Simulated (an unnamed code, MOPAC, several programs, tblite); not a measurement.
Energy against volume for Ga3BAs4 as one 8-atom ordering (P-43m) on the zincblende lattice, at fixed shape and fractional coordinates, computed by several methods (PBE and r2SCAN, where shown, with plane waves in the unnamed code); the cell shown is that of r2SCAN. With free coordinates or axes held, a curve is too stiff, and on another method's shape its minimum isn't the method's own volume. Space group P-43m (No. 215), cubic; conventional cell a = 5.450 Å, 20.24 Å³ an atom. B is surrounded by 4 As at 2.16 Å; As is surrounded by 1 B at 2.16 Å and 3 Ga at 2.43 Å; Ga is surrounded by 4 As at 2.43 Å. The calculation is spin-unpolarised, and the structure need not be a phase that has been made. Energies count from each curve's lowest point; fits are third-order Birch-Murnaghan.

```cif
data_structure
_symmetry_space_group_name_H-M 'P-43m'
_symmetry_Int_Tables_number 215
_cell_length_a 5.4503
_cell_length_b 5.4503
_cell_length_c 5.4503
_cell_angle_alpha 90.000
_cell_angle_beta 90.000
_cell_angle_gamma 90.000
_cell_volume 161.90
loop_
_atom_site_label
_atom_site_type_symbol
_atom_site_symmetry_multiplicity
_atom_site_Wyckoff_symbol
_atom_site_fract_x
_atom_site_fract_y
_atom_site_fract_z
_atom_site_occupancy
B1 B 1 a 0.00000 0.00000 0.00000 1
As1 As 4 e 0.22906 0.22906 0.22906 1
Ga1 Ga 3 c 0.50000 0.50000 0.00000 1
```

GFN1-xTB (tblite), on the shape of the cell shown, as a cluster of 64 atoms at the zone centre:
```csv
V (Å³/atom),E (meV/atom)
17.809,155.16
19.023,53.08
20.238,11.17
21.452,0.00
22.666,13.10
```
This method gives a far smaller gap than DFT in a full basis, or none.
The points scatter about a smooth fit, so no fit is quoted.

light PBE (260 eV, its own mesh), on the shape of the cell shown:
```
V (Å³/atom)  E (meV/atom)
     18.619         98.44
     19.428         86.88
     20.238         41.00
     21.047          0.00
     21.857         32.88
     22.666         51.11
```
The points scatter about a smooth fit, as a low cutoff and a light mesh can make them, so no fit is quoted.

GFN2-xTB (tblite), on the shape of the cell shown, as a cluster of 64 atoms at the zone centre:

| V (Å³/atom) | E (meV/atom) |
| --- | --- |
| 17.809 | 343.47 |
| 19.023 | 184.66 |
| 20.238 | 84.30 |
| 21.452 | 26.54 |
| 22.666 | 0.00 |

The lowest point is an end point, so the minimum isn't bracketed.

PM7 (MOPAC), on the shape of the cell shown, as a cluster of 64 atoms at the zone centre:
```tsv
V (Å³/atom)	E (meV/atom)
17.809	109.01
19.023	12.19
20.238	0.00
21.452	49.81
22.666	143.87
```
V₀ = 19.82 Å³ an atom and B₀ = 147 GPa.

Question: r2SCAN, on the shape of its own relaxed cell, gives
```csv
V (Å³/atom),E (meV/atom)
19.023,21.42
19.631,5.06
20.238,0.00
20.845,4.52
21.452,17.17
```
What equilibrium volume and bulk modulus follow?

Answer: V₀ = 20.24 Å³ an atom and B₀ = 84 GPa.

Spin-orbit coupling is left out.

Wall time of the runs, where recorded: PBE single point in the unnamed code (6 runs, 8 atoms), 0.89 to 1.7 s each on 2 threads; r2SCAN single point in the unnamed code (5 runs, 8 atoms), 9.8 to 13 s each on 2 threads. They ran on Arm Neoverse V1. Each time covers all that its run computed. The hosts were shared, and the unnamed code was a development build.
